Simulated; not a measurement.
# SrMn2As2 (P-3m1): equation of state, part 3 of 4

Aim: the bulk modulus of SrMn2As2 (P-3m1) from energies at several volumes around the relaxed one, with shape and atoms relaxed at each.

DFT PBE, scalar-relativistic, plane waves, PAW. Earlier steps stand in the parts before.

## (4) At 0.960 of the relaxed volume

input.yaml

```yaml
crystal:
  lattice:
    - [4.1690404236, 0.0, 0.0]
    - [-2.0845202118, 3.6104949163, 0.0]
    - [0.0, 0.0, 7.1803837986]
  atoms:
    - { symbol: Sr, position: [0.0, 0.0, 2.435e-07] }
    - { symbol: Mn, position: [0.3333333333, 0.6666666667, 0.6109150843], spin: 3.86 }
    - { symbol: Mn, position: [0.6666666667, 0.3333333333, 0.3890847637], spin: -3.86 }
    - { symbol: As, position: [0.3333333333, 0.6666666667, 0.2752367431] }
    - { symbol: As, position: [0.6666666667, 0.3333333333, 0.7247631654] }
basis:
  ecutwfc: 420
  ecutrho_ratio: 4
kpoints:
  mp_grid: { grid: [12, 12, 6] }
hamiltonian:
  xc: pbe
scf:
  occupations: { method: gaussian, width: 0.05 }
output:
  forces: true
  stress: true
  eigenvalues: true
  populations: true
magnetization:
  spin_polarized: true
relax:
  f_tol: 0.01
  max_steps: 40
  cell: { stress_tol: 0.1, fix: [volume] }
```

On the command line:

```sh
dft run input.yaml --threads 2 --pin off --max-ram 5120MiB --backend cpu --events-out ev --progress --plain --runs-dir out
```

Log:

```text
Warning: RAYON_NUM_THREADS=2 ignored (pool sized by the plan → 2); use --threads N
Engine: dft, x86_64-unknown-linux-gnu
Pseudopotentials: kind: paw
Pseudopotential: Sr, paw, valence charge 10, recommended cutoff 420 eV (normal), Sr.paw
Pseudopotential: Mn, paw, valence charge 15, recommended cutoff 420 eV (normal), Mn.paw
Pseudopotential: As, paw, valence charge 15, recommended cutoff 420 eV (normal), As.paw
Functional definition: PBE
  parameter kappa = 0.804
  parameter beta = 0.06672455060314922
  exchange = pbe_x(kappa = kappa, mu = beta*pi^2/3)
  correlation = pbe_c(beta = beta)
Crystal: 5 atoms, lattice volume = 108.081 Å³
Basis set: ecut = 420 eV, 2057 PW (Γ), exchange–correlation on 60×60×96 points (8 copies of the dense FFT grid, shifted against one another)
Bands: 47, of which v1, the nominal top of the filled ones, is band 35 counted from 1 (34 counted from 0)
Symmetry: 6 space group operations
Space group: P3m1 (ITA 156), of the structure as read, at distance tolerance 4.8e-5 Å
Magnetic group: BNS 164.87 (UNI 1317), of the structure as read, at distance tolerance 4.8e-5 Å
k-points: 100 of 864 (time reversal used)
Non-local potential: Sr, projectors of the file, l = 0: 3, l = 1: 2, l = 2: 2
Non-local potential: Mn, projectors of the file, l = 0: 3, l = 1: 2, l = 2: 3, l = 3: 1
Non-local potential: As, projectors of the file, l = 0: 2, l = 1: 2, l = 2: 3, l = 3: 1
PAW form: soft (Blöchl's): semilocal exchange-correlation on the pseudo side does not see the compensation charge
PAW one-centre angular grid: Sr, 110 points (default); XC on 64 Gauss nodes
PAW one-centre angular grid: Mn, 590 points (default); XC on 64 Gauss nodes
PAW one-centre angular grid: As, 590 points (default); XC on 64 Gauss nodes
Initial density: superposition of atomic densities (chi_scale 0.1, normalization cell, long waves kept (reshape's long-wave potential 0.09 eV rms))
Starting moments: Σ|m| = 7.72 μB on 2 of 5 sites
Starting magnetic order: antiferromagnet; an inversion exchanges its spin sublattices: spin-degenerate at every k-point
Initial wavefunctions: pseudopotential atomic-orbital guess
Functional: x = pbe(κ = 0.804, μ = 0.2195149727645171), c = pbe(β = 0.06672455060314922)
SCF iter   1: F=—  HF=-21056.708374 eV  |F-HF|=—  |Δ(HF+E_count)|=         —  Δρ=2.41e-2 (↑2.41e-2 ↓2.41e-2)  dr2=3.72e0  dr2_m=1.33e-1  M=0.000 μB ∫|m|=8.026 μB  β_m=0.30  ethr=3.10e-3  ⟨swp⟩=7.1  Hψ=41503  notcnv=0  defer=37
Mixer restart at iter 1: flushing history
preconditioner: auto → Kerker (q_TF=auto, 2.538 Å⁻¹)  [metal: Δε(μ)=0.015 eV  Ē_g=9.602 eV  σ=0.050 eV  W_gap=0.16  n_scr=34 (ndim 8)  ℏωp=20.2 eV  f_vac=0.000  D(μ)=2.93/eV (n_scr^D=22)]
spin=Collinear: Kerker preconditioning applied to the charge; magnetization (m = ρ↑ − ρ↓) channel mixes plain (no charge-response kernel on spin).
SCF iter   2: F=—  HF=-21056.863604 eV  |F-HF|=—  |Δ(HF+E_count)|=   1.55e-1  Δρ=1.70e-2 (↑1.70e-2 ↓1.70e-2)  dr2=2.29e0  dr2_m=5.28e-2  M=-0.000 μB ∫|m|=8.031 μB  β_m=0.65  ethr=3.10e-3  ⟨swp⟩=2.0  Hψ=12102  notcnv=0  defer=1272
SCF iter   3: F=—  HF=-21057.011724 eV  |F-HF|=—  |Δ(HF+E_count)|=   1.48e-1  Δρ=6.32e-3 (↑6.32e-3 ↓6.32e-3)  dr2=2.44e-1  dr2_m=1.40e-3  M=0.000 μB ∫|m|=8.040 μB  β_m=0.64  ethr=3.10e-3  ⟨swp⟩=2.3  Hψ=13706  notcnv=0  defer=1276
SCF iter   4: F=—  HF=-21057.000150 eV  |F-HF|=—  |Δ(HF+E_count)|=         —  Δρ=5.59e-3 (↑5.59e-3 ↓5.59e-3)  dr2=4.78e-2  dr2_m=2.04e-2  M=0.000 μB ∫|m|=7.959 μB  β_m=0.64  ethr=3.49e-4  ⟨swp⟩=4.1  Hψ=19421  notcnv=0  defer=1250
Mixer restart at iter 4: flushing history
SCF iter   5: F=—  HF=-21056.994591 eV  |F-HF|=—  |Δ(HF+E_count)|=   5.56e-3  Δρ=1.96e-3 (↑1.96e-3 ↓1.96e-3)  dr2=2.49e-2  dr2_m=1.09e-3  M=-0.000 μB ∫|m|=7.970 μB  β_m=0.76  ethr=6.83e-5  ⟨swp⟩=2.1  Hψ=15750  notcnv=0  defer=1220
SCF iter   6: F=—  HF=-21056.994142 eV  |F-HF|=—  |Δ(HF+E_count)|=   4.49e-4  Δρ=2.17e-3 (↑2.17e-3 ↓2.17e-3)  dr2=1.58e-2  dr2_m=9.96e-4  M=-0.000 μB ∫|m|=7.964 μB  β_m=0.70  ethr=3.56e-5  ⟨swp⟩=2.0  Hψ=12534  notcnv=0  defer=1220
SCF iter   7: F=—  HF=-21056.993623 eV  |F-HF|=—  |Δ(HF+E_count)|=   5.19e-4  Δρ=6.90e-4 (↑6.90e-4 ↓6.90e-4)  dr2=3.28e-3  dr2_m=2.44e-4  M=-0.000 μB ∫|m|=7.980 μB  β_m=0.85  ethr=2.25e-5  ⟨swp⟩=2.0  Hψ=16848  notcnv=0  defer=1220
SCF iter   8: F=—  HF=-21056.993845 eV  |F-HF|=—  |Δ(HF+E_count)|=   2.21e-4  Δρ=3.56e-4 (↑3.56e-4 ↓3.56e-4)  dr2=3.88e-4  dr2_m=5.40e-5  M=0.000 μB ∫|m|=7.984 μB  β_m=0.93  ethr=4.69e-6  ⟨swp⟩=2.0  Hψ=11686  notcnv=0  defer=1220
SCF iter   9: F=—  HF=-21056.993962 eV  |F-HF|=—  |Δ(HF+E_count)|=   1.18e-4  Δρ=4.92e-5 (↑4.92e-5 ↓4.92e-5)  dr2=3.71e-5  dr2_m=6.85e-8  M=0.000 μB ∫|m|=7.979 μB  β_m=0.96  ethr=5.55e-7  ⟨swp⟩=2.0  Hψ=11602  notcnv=0  defer=1220
SCF iter  10: F=—  HF=-21056.993962 eV  |F-HF|=—  |Δ(HF+E_count)|=   6.05e-7  Δρ=3.62e-5 (↑3.62e-5 ↓3.62e-5)  dr2=8.24e-6  dr2_m=2.25e-7  M=0.000 μB ∫|m|=7.979 μB  β_m=0.85  ethr=5.30e-8  ⟨swp⟩=2.0  Hψ=14604  notcnv=0  defer=1220
SCF iter  11: F=—  HF=-21056.993960 eV  |F-HF|=—  |Δ(HF+E_count)|=   1.09e-6  Δρ=2.20e-5 (↑2.20e-5 ↓2.20e-5)  dr2=2.79e-6  dr2_m=1.52e-8  M=0.000 μB ∫|m|=7.978 μB  β_m=0.91  ethr=1.18e-8  ⟨swp⟩=2.0  Hψ=13894  notcnv=0  defer=1220
SCF iter  12: F=—  HF=-21056.993961 eV  |F-HF|=—  |Δ(HF+E_count)|=   2.01e-7  Δρ=6.94e-6 (↑6.94e-6 ↓6.92e-6)  dr2=3.91e-7  dr2_m=1.23e-9  M=0.000 μB ∫|m|=7.979 μB  β_m=0.96  ethr=3.99e-9  ⟨swp⟩=2.2  Hψ=13872  notcnv=0  defer=1220
SCF iter  13: F=—  HF=-21056.993961 eV  |F-HF|=—  |Δ(HF+E_count)|=   3.65e-9  Δρ=1.77e-6 (↑1.77e-6 ↓1.58e-6)  dr2=1.39e-8  dr2_m=1.65e-10  M=-0.000 μB ∫|m|=7.979 μB  β_m=0.98  ethr=5.58e-10  ⟨swp⟩=2.0  Hψ=11197  notcnv=0  defer=1220
SCF iter  14: F=-21056.993961 eV  HF=-21056.993961 eV  |F-HF|=5.12e-8  |Δ(HF+E_count)|=   1.27e-8  Δρ=3.70e-6 (↑2.82e-6 ↓3.70e-6)  dr2=5.62e-8  dr2_m=3.67e-10  M=0.000 μB ∫|m|=7.979 μB  ethr=1.99e-11  ⟨swp⟩=9.8  Hψ=42581  notcnv=0
SCF 1 converged in 14 iterations: F = -21056.993961 eV  dr2 = 5.62e-8
relax step   1: F+E_penalty+E_count = -21056.99396062 eV  Δ(F+E_penalty+E_count) = +0.000e0 eV  max|allowed force component| = 4.035e-2 eV/Å  Δτ_max = 0.0000 Å  P = +2.197 GPa  Ω = 108.081 Å³  fix = [volume]  reactions: volume +2.197 GPa  (14 SCF iters, dr2 threshold 1.00e-7 eV, accepted)
[... 15 lines left out ...]
relax step   2: F+E_penalty+E_count = -21056.99416960 eV  Δ(F+E_penalty+E_count) = -2.090e-4 eV  max|allowed force component| = 1.111e-2 eV/Å  Δτ_max = 0.0022 Å  P = +2.173 GPa  Ω = 108.081 Å³  energy of the carried Pulay correction = +1.110e-15 eV  fix = [volume]  reactions: volume +2.173 GPa  (7 SCF iters, dr2 threshold 1.02e-7 eV, accepted)
[... 12 lines left out ...]
relax step   3: F+E_penalty+E_count = -21056.99418791 eV  Δ(F+E_penalty+E_count) = -1.832e-5 eV  max|allowed force component| = 7.299e-4 eV/Å  Δτ_max = 0.0007 Å  P = +2.164 GPa  Ω = 108.081 Å³  energy of the carried Pulay correction = +6.378e-18 eV  fix = [volume]  reactions: volume +2.164 GPa  (8 SCF iters, dr2 threshold 7.71e-9 eV, accepted)
[... 15 lines left out ...]
relax step   4: F+E_penalty+E_count = -21056.99418649 eV  Δ(F+E_penalty+E_count) = +1.419e-6 eV  max|allowed force component| = 7.282e-4 eV/Å  Δτ_max = 0.0000 Å  P = +2.164 GPa  Ω = 108.081 Å³  fix = [volume]  reactions: volume +2.164 GPa  stress off target by 9.16e-4 GPa on what of the cell is left free  SCF on the basis re-selected at this cell (its energy is not comparable with the rows above)  (9 SCF iters)
basis re-selected at this cell: Δ(F+E_penalty+E_count) = +1.419e-6 eV, ΔP = +0.000 GPa vs the last step (what re-selecting the basis moved, of the pressure what is left beyond the Pulay correction that the steps carried, after the strain that the cell walked since its last selection, with what the two solves' SCF thresholds leave and, on support functions, any second-order correction that the steps lacked; it is no measure of the basis error at this ecutwfc). The dense FFT grid was sized anew with the basis: this SCF ran on 30×30×50 points, the steps before it on 30×30×48, so part of this shift can come from that change (see relax.cell in the input reference). This SCF's stress stands 9.16e-4 GPa from its target on what of the cell is left free (relax.cell.stress_tol is 1.00e-1 GPa) and its largest allowed force component is 7.28e-4 eV/Å (relax.f_tol is 1.00e-2 eV/Å): within both
SCF converged after 9 iterations
Magnetization: -0.0000 μB (35.0000 up, 35.0000 down)
Absolute magnetization: 7.9930 μB (∫|ρ↑−ρ↓|, with the PAW one-centre terms)
Spin contamination: 3.9158 ħ² per cell (⟨S²⟩ above its minimum at these occupations)
Per-site moments (μB) at R_I (Å): [(1.541512656872235e-7, 1.2840769525365456), (3.4465135825624658, 0.9964723404899641), (-3.446517582203857, 0.9964714898990829), (0.00872609483195758, 0.9964723404899641), (-0.008724830365099384, 0.9964714898990829)]
Free energy (F): -21056.994186 eV
Harris-Foulkes:  -21056.994186 eV  (|F-HF|=3.64e-12)
Internal energy: -21056.992248 eV  (E = F + TS)
E sigma→0 (E₀):  -21056.993217 eV
Entropy (-TS):   -0.001938 eV (-0.388 meV/atom)
Fermi energy:    10.866631 eV
--- Per-component energies (eV) ---
  E_band       = -1119.314478
  E_kinetic    = 1059.520114
  E_local      = -9874.072217  (includes V_loc(G=0)·N_el)
  E_nonlocal   = -643.772763
  E_hartree    = 4568.275505
  E_xc         = -558.388509
  E_vxc        = -610.661786  (∫ρ·V_xc dr)
  E_paw        = -8973.695700  (= ΣΔE_a)
  E_vpaw       = -186.878844  (= ΣTr[D̂ρ^β])
  E_aug_tail   = -0.000003  (compensation charges beyond the density's cutoff)
  E_ewald      = -6634.858674
  E_smearing   = -0.001938  (= −TS)
  E_closure    = 0.000000  (closes the sum)
  Σ components = -21056.994186   (vs F -21056.994186, Δ=0.00e0)
--- Forces (eV/Å), atoms counted from 1 ---
  atom   1  Sr     0.00000000    -0.00000000     0.00008768
  atom   2  Mn     0.00000000     0.00000000     0.00067480
  atom   3  Mn    -0.00000000    -0.00000000    -0.00072823
  atom   4  As     0.00000000     0.00000000    -0.00010476
  atom   5  As    -0.00000000    -0.00000000     0.00007044
  max |Σ_I F_I| component: 8.30e-8 eV/Å
--- Stress (GPa, compression-positive) ---
        2.163943      -0.000000      -0.000000
        0.000000       2.163943      -0.000000
       -0.000000      -0.000000       2.165317
  P = ⅓ Tr σ = 2.1644 GPa (21.644 kbar)
--- Band table (eV; the first three rows and the last of 200) ---
  k-point 0 ↑: bands = ["-70.4278", "-66.5720", "-39.2534", "-39.2534", "-39.0332", "-35.4468", "-35.3735", "-35.3735", "-24.4925", "-24.3219", "-24.3219", "-24.3143", "-24.3135", "-24.3135", "-24.3028", "-24.3014", "-24.3014", "-24.3008", "-24.3008", "-6.6664", "-6.4802", "-6.4802", "-1.0096", "0.0983", "6.0115", "7.0037", "7.0037", "7.3570", "7.7352", "7.7352", "8.9906", "8.9906", "10.1718", "11.0057", "11.0057", "11.8392", "11.8392", "12.3424", "12.7440", "13.4888", "13.4972", "13.4972", "14.3069", "14.3069", "14.5259", "15.1834", "15.1834"]
[... 3 lines left out ...]
--- Relaxed structure (3 steps of the walk, 3 accepted, 1 SCFs on fresh bases) ---
  F+E_penalty+E_count = -21056.99418649 eV   max|allowed force component| = 7.282e-4 eV/Å   (the final SCF, on the basis selected at the relaxed cell)
  cell:  # Å, volume = 108.0813 Å³
    - [4.166610388550881, 3.820739388976421e-33, 3.631574891962661e-19]
    - [-2.0833051942754404, 3.6083904441572137, -1.81578744598122e-19]
    - [6.254701050589544e-19, 2.196726111597297e-32, 7.1887616746477505]
  atoms:
    - { symbol: Sr, position: [-5.5378655753370645e-22, 1.4224679175942812e-35, -1.9286103798888795e-6] }
    - { symbol: Mn, position: [0.3333333333333333, 0.6666666666666666, 0.6108702286915062] }
    - { symbol: Mn, position: [0.6666666666666666, 0.3333333333333333, 0.38913087903466453] }
    - { symbol: As, position: [0.3333333333333333, 0.6666666666666666, 0.27483314306670265] }
    - { symbol: As, position: [0.6666666666666666, 0.3333333333333333, 0.7251676778175066] }
--- Löwdin populations: 5 sites ---
  site symbol       q [e]    m [muB]
     0     Sr      8.4223    -0.0000
     1     Mn     14.2667     3.8156
     2     Mn     14.2667    -3.8156
     3     As     16.1798    -0.0158
     4     As     16.1798     0.0158
  spilling = 0.009783 (of n_electrons = 70.000000)
```

Wall time 2.1 min (2 threads of Intel Xeon 6975P-C (Granite Rapids), shared host); peak memory 1 GiB.

Relaxation path:

```
step  energy from step 1 (meV/atom)  largest force component (eV/Å)  pressure (GPa)  volume (Å³/atom)
   1                            0.0                           0.040            2.20            21.616
   2                            0.0                           0.011            2.17            21.616
   3                            0.0                           0.001            2.16            21.616
   4                            0.0                           0.001            2.16            21.616
```

Step 1 is the start. Step 4 repeats the geometry before it on a plane-wave basis chosen anew for the final cell, which leaves the energy as it was.

Result: volume 21.616 Å³/atom, pressure 2.16 GPa, a metal on this mesh, moments in the atoms' spheres Mn 3.45, -3.45 μB.

[end of part 3 of 4]
